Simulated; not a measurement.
# K5Na2H8: the cost of one run

Method: DFT PBE, scalar-relativistic, plane waves, PAW.

3 further runs of the same task are left out: 2 that didn't finish, 1 set aside as unsound or not needed.

## (1) The starting structure

Symmetry: I4/mmm, No. 139, tetragonal system. Conventional cell: a = 7.811 Å, b = 7.811 Å, c = 11.047 Å, α = 90.00°, β = 90.00°, γ = 90.00°. K (site symmetry 4/mmm) is surrounded by 6 H at 2.76 Å. K (site symmetry 2/m) is surrounded by 6 H at 2.76 Å. Na (site symmetry mmm) is surrounded by 6 H at 2.76 Å. H (site symmetry 4mm) has 5 K at 2.76 Å as nearest neighbours. Around H (site symmetry -4m2) lie 4 K at 2.76 Å and 2 Na at 2.76 Å. H (site symmetry m2m) is surrounded by 3 K at 2.76 Å and 2 Na at 2.76 Å.

The input asks for a charge of -1 e on the cell.

As a file:

```cif
data_structure
_symmetry_space_group_name_H-M 'P 1'
_symmetry_Int_Tables_number 1
_cell_length_a 7.8114
_cell_length_b 7.8114
_cell_length_c 7.8114
_cell_angle_alpha 60.000
_cell_angle_beta 60.000
_cell_angle_gamma 60.000
_cell_volume 337.03
loop_
_atom_site_label
_atom_site_type_symbol
_atom_site_fract_x
_atom_site_fract_y
_atom_site_fract_z
_atom_site_occupancy
K1 K 0.25000 0.75000 0.75000 1
K2 K 0.75000 0.75000 0.25000 1
K3 K 0.25000 0.25000 0.75000 1
K4 K 0.25000 0.75000 0.25000 1
K5 K 0.75000 0.25000 0.75000 1
Na1 Na 0.75000 0.75000 0.75000 1
Na2 Na 0.25000 0.25000 0.25000 1
H1 H 0.50000 0.50000 0.50000 1
H2 H 0.00000 0.00000 0.00000 1
H3 H 0.50000 0.00000 0.00000 1
H4 H 0.00000 0.50000 0.50000 1
H5 H 0.50000 0.50000 0.00000 1
H6 H 0.00000 0.00000 0.50000 1
H7 H 0.00000 0.50000 0.00000 1
H8 H 0.50000 0.00000 0.50000 1
```

It goes back to an entry of the Materials Project, which need not be the stable form.

It is built from the cell relaxed beforehand with the same method (21.06 Å³/atom).

## (2) Setting up the jump

The supercell lacks one K atom, at fractional position (0.750, 0.250, 0.250), and holds 15 atoms and a charge of -1 e on a uniform background. Atom 2 (K), 3.91 Å away, is to jump into the empty site. The cell is fixed.

## (3) Relaxing around the vacancy

input.yaml reads:

```yaml
crystal:
  lattice:
    - [-5.523491, 5.523491, 0.0]
    - [0.0, 5.523491, -5.523491]
    - [-5.523491, 0.0, -5.523491]
  atoms:
    - { symbol: K, position: [0.25, 0.75, 0.75] }
    - { symbol: K, position: [0.75, 0.75, 0.25] }
    - { symbol: K, position: [0.25, 0.25, 0.75] }
    - { symbol: K, position: [0.25, 0.75, 0.25] }
    - { symbol: K, position: [0.75, 0.25, 0.75] }
    - { symbol: Na, position: [0.75, 0.75, 0.75] }
    - { symbol: Na, position: [0.25, 0.25, 0.25] }
    - { symbol: H, position: [0.5, 0.5, 0.5] }
    - { symbol: H, position: [0.0, 0.0, 0.0] }
    - { symbol: H, position: [0.5, 0.0, 0.0] }
    - { symbol: H, position: [0.0, 0.5, 0.5] }
    - { symbol: H, position: [0.5, 0.5, 0.0] }
    - { symbol: H, position: [0.0, 0.0, 0.5] }
    - { symbol: H, position: [0.0, 0.5, 0.0] }
    - { symbol: H, position: [0.5, 0.0, 0.5] }
total_charge: -1
basis:
  ecutwfc: 420
kpoints:
  mp_grid: { grid: [4, 4, 4] }
hamiltonian:
  xc: pbe
scf:
  occupations: { method: gaussian, width: 0.05 }
output:
  forces: true
  stress: true
  eigenvalues: true
  write_density: true
  write_potential: true
  elf: true
  volumetric_format: npy
relax:
  adjacent_minimum: "off"
  f_tol: 0.02
  max_steps: 50
```

Started as:

```bash
> dft run input.yaml --threads 4 --pin off --max-ram 9216MiB --backend cpu --events-out ev --progress --plain --runs-dir out
```

**Question.** How long does this run take on 4 threads of Intel Xeon Platinum 8488C (Sapphire Rapids), shared host, and how much memory does it need?

About 11 s, with a peak of 0.87 GiB.
